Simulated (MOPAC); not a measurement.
# CH5BOSi (SMILES B[SiH2]C=O) at PM6

Aim: the vertical ionisation energy of CH5BOSi at PM6, from 2 runs. 

The results are computed with MOPAC 23.2.5.

9 further runs of the same task are left out: 9 set aside as unsound or not needed.

### 1 Starting point

The species is CH5BOSi (9 atoms), meant as a singlet with charge 0. As SMILES, `B[SiH2]C=O`. Geometry: optimised at PM6. This is one conformer, not always the lowest.

Bond lengths: B1–Si2 2.049 Å, Si2–C3 1.940 Å, C3–O4 1.215 Å, B1–H5 1.184 Å, B1–H6 1.186 Å, Si2–H7 1.486 Å, Si2–H8 1.489 Å, C3–H9 1.122 Å. Some angles: B1–Si2–C3 108.5°, Si2–C3–O4 130.0°, B1–Si2–H7 111.3°, B1–Si2–H8 108.8°, C3–Si2–H7 111.2°, C3–Si2–H8 104.7°, Si2–B1–H5 123.4°, Si2–B1–H6 118.8°, Si2–C3–H9 113.3°, O4–C3–H9 116.8°.

### 2 Vibrational wavenumbers at PM6

File calc.mop:

```
FORCE THERMO(200,600,200) PM6 AUX(PRECISION=6) T=10M THREADS=1

B[SiH2]C=O
B -0.974444 1 0.869649 1 -1.082463 1
Si 0.645527 1 -0.178752 1 -0.393829 1
C 0.367558 1 -0.574153 1 1.485347 1
O 0.990480 1 -0.204162 1 2.461231 1
H -1.923914 1 1.112605 1 -0.417449 1
H -0.975305 1 1.244069 1 -2.207624 1
H 1.906888 1 0.577752 1 -0.602317 1
H 0.673661 1 -1.510473 1 -1.060118 1
H -0.515360 1 -1.241298 1 1.672293 1
```

On the command line:

```sh
$ mopac calc.mop
```

calc.out:

```text
MOPAC v23.2.5
PM6 CALCULATION RESULTS
[...]
           Empirical Formula: C H5 O B Si  =     9 atoms
      MOLECULAR POINT GROUP   :   C1
[...]
 DIPOLE           X         Y         Z       TOTAL
 POINT-CHG.    -2.168    -2.972     2.014     4.193
 HYBRID         0.259     0.806    -0.228     0.876
 SUM           -1.909    -2.166     1.785     3.395
          GRADIENT NORM =   0.16450
[...]
          ZERO POINT ENERGY      32.962 KCAL/MOL
[...]
 FREQUENCY            49.05         B 1 -- Si2         +29.5% (692.8%)      0.5%
[...]
 FREQUENCY            89.42         B 1 -- H 5         +45.6% (393.3%)      0.0%
[...]
 FREQUENCY          2101.95         Si2 -- H 7         +50.4% ( 71.2%)     98.4%
[...]
 FREQUENCY          2576.04         C 3 -- H 9         +98.6% ( 99.9%)     99.9%
[...]
 FREQUENCY          2836.61         B 1 -- H 6         +53.2% ( 73.0%)     95.9%
[...]
 FREQUENCY          2929.80         B 1 -- H 5         +52.6% ( 73.8%)     97.3%
[...]
   TEMP. (K)   PARTITION FUNCTION   H.O.F.    ENTHALPY  HEAT CAPACITY ENTROPY
                                   KCAL/MOL   CAL/MOLE    CAL/K/MOL  CAL/K/MOL
 298.00  VIB.     0.6554D+02                  2573.7520    16.4820    16.9487
         ROT.     0.8191D+05                   888.2803     2.9808    25.4628
         INT.     0.5369D+07                  3462.0323    19.4628    42.4115
         TRA.     0.5900D+27                  1480.4672     4.9680    38.7343
         TOT.                       43.682    4942.4994    24.4308    81.1458
 200.00  VIB.     0.1536D+02                  1197.1059    11.4554    11.4137
         ROT.     0.4504D+05                   596.1613     2.9808    24.2742
[...]
           FORCE CONSTANT IN CARTESIAN COORDINATES (Millidynes/A)
    ATOM   CHEMICAL       X               Y               Z
   NUMBER   SYMBOL  FORCE CONSTANT  FORCE CONSTANT  FORCE CONSTANT
      1       B        4.409143        6.843231        1.332022
      2      Si        3.559435        4.352519        4.141969
      3       C        4.824387        6.640471        8.197990
      4       O        3.705222        3.713659        6.689351
      5       H        1.629103        3.268661        0.165521
      6       H        1.333340        3.546910        0.162687
      7       H        0.514516        0.821823        1.628978
      8       H        0.451710        0.589308        1.948491
      9       H        0.590931        1.371846        2.748763
[...]
 * JOB ENDED NORMALLY *
[...]
```

It took 0.24 s on 1 thread of Arm Neoverse N1, shared host.

### 3 The doublet cation: a single-point energy at PM6

File run.mop:

```
PM6 UHF 1SCF DOUBLET DISP CHARGE=1 AUX(PRECISION=6) T=10M THREADS=1
PM6 energy

B     -0.974444 +1     0.869649 +1    -1.082463 +1
Si     0.645527 +1    -0.178752 +1    -0.393829 +1
C      0.367558 +1    -0.574153 +1     1.485347 +1
O      0.990480 +1    -0.204162 +1     2.461231 +1
H     -1.923914 +1     1.112605 +1    -0.417449 +1
H     -0.975305 +1     1.244069 +1    -2.207624 +1
H      1.906888 +1     0.577752 +1    -0.602317 +1
H      0.673661 +1    -1.510473 +1    -1.060118 +1
H     -0.515360 +1    -1.241298 +1     1.672293 +1
```

On the command line:

```sh
$ mopac run.mop
```

run.out:

```text
MOPAC v23.2.5
PM6 CALCULATION RESULTS
[...]
           Empirical Formula: C H5 O B Si  =     9 atoms
      MOLECULAR POINT GROUP   :   C1
[...]
     SCF FIELD WAS ACHIEVED
[...]
                              SUM =        235.59182 KCAL/MOL = FINAL HEAT OF FORMATION
          TOTAL ENERGY            =       -598.18705 EV
          ELECTRONIC ENERGY       =      -1637.05016 EV
          CORE-CORE REPULSION     =       1038.86311 EV
          COSMO AREA              =        121.96 SQUARE ANGSTROMS
          COSMO VOLUME            =        110.26 CUBIC ANGSTROMS
          IONIZATION POTENTIAL    =         13.868193 EV
          ALPHA SOMO LUMO (EV)    =        -13.910 -6.930
          BETA  SOMO LUMO (EV)    =        -13.868 -7.766
          NO. OF ALPHA ELECTRONS  =         11
          NO. OF BETA  ELECTRONS  =         10
          MOLECULAR WEIGHT        =         71.9454         POINT GROUP:  C1
[...]
                             CARTESIAN COORDINATES
   1    B       -0.974444000     0.869649000    -1.082463000
   2   Si        0.645527000    -0.178752000    -0.393829000
   3    C        0.367558000    -0.574153000     1.485347000
   4    O        0.990480000    -0.204162000     2.461231000
   5    H       -1.923914000     1.112605000    -0.417449000
   6    H       -0.975305000     1.244069000    -2.207624000
   7    H        1.906888000     0.577752000    -0.602317000
   8    H        0.673661000    -1.510473000    -1.060118000
   9    H       -0.515360000    -1.241298000     1.672293000
           Empirical Formula: C H5 O B Si  =     9 atoms
      MOLECULAR POINT GROUP   :   C1
[...]
              NET ATOMIC CHARGES AND DIPOLE CONTRIBUTIONS
  ATOM NO.   TYPE          CHARGE      No. of ELECS.   s-Pop       p-Pop       d-Pop
    1          B           0.012823        2.9872     1.18583     1.80135
    2         Si           0.497921        3.5021     1.27561     1.79801     0.42845
    3          C          -0.021760        4.0218     1.26435     2.75741
    4          O           0.140975        5.8590     1.87667     3.98236
    5          H           0.036020        0.9640     0.96398
    6          H           0.072393        0.9276     0.92761
    7          H          -0.004260        1.0043     1.00426
    8          H          -0.000944        1.0009     1.00094
    9          H           0.266833        0.7332     0.73317
 DIPOLE           X         Y         Z       TOTAL
 POINT-CHG.    -1.062    -1.049    -0.301     1.523
 HYBRID         0.251    -0.306     1.664     1.710
 SUM           -0.811    -1.355     1.363     2.086
[...]
                    (S**2)  =    0.783388
[...]
 * JOB ENDED NORMALLY *
[...]
```

Run time: 0.04 s. Hardware: 1 thread of Arm Neoverse N1, shared host.

### 4 Results

Level: PM6.

```
                                          quantity           value
                     run 2, PM6: heat of formation   43.7 kcal/mol
            run 2, PM6: lowest harmonic wavenumber         49 cm⁻¹
           run 2, PM6: highest harmonic wavenumber       2930 cm⁻¹
                     run 2, PM6: zero-point energy    137.9 kJ/mol
                      doublet cation: total energy    -21.98297 Eh
        doublet cation: HOMO energy (over α and β)       -13.87 eV
        doublet cation: LUMO energy (over α and β)        -7.77 eV
                 doublet cation: heat of formation  235.6 kcal/mol
                              doublet cation: ⟨S²⟩           0.783
vertical ionisation energy (to the doublet cation)        8.322 eV
```

In words: The vertical ionisation energy comes to 8.32 eV (192 kcal/mol). All 21 modes (run 2, PM6) are real, so the shape is a minimum at this level.
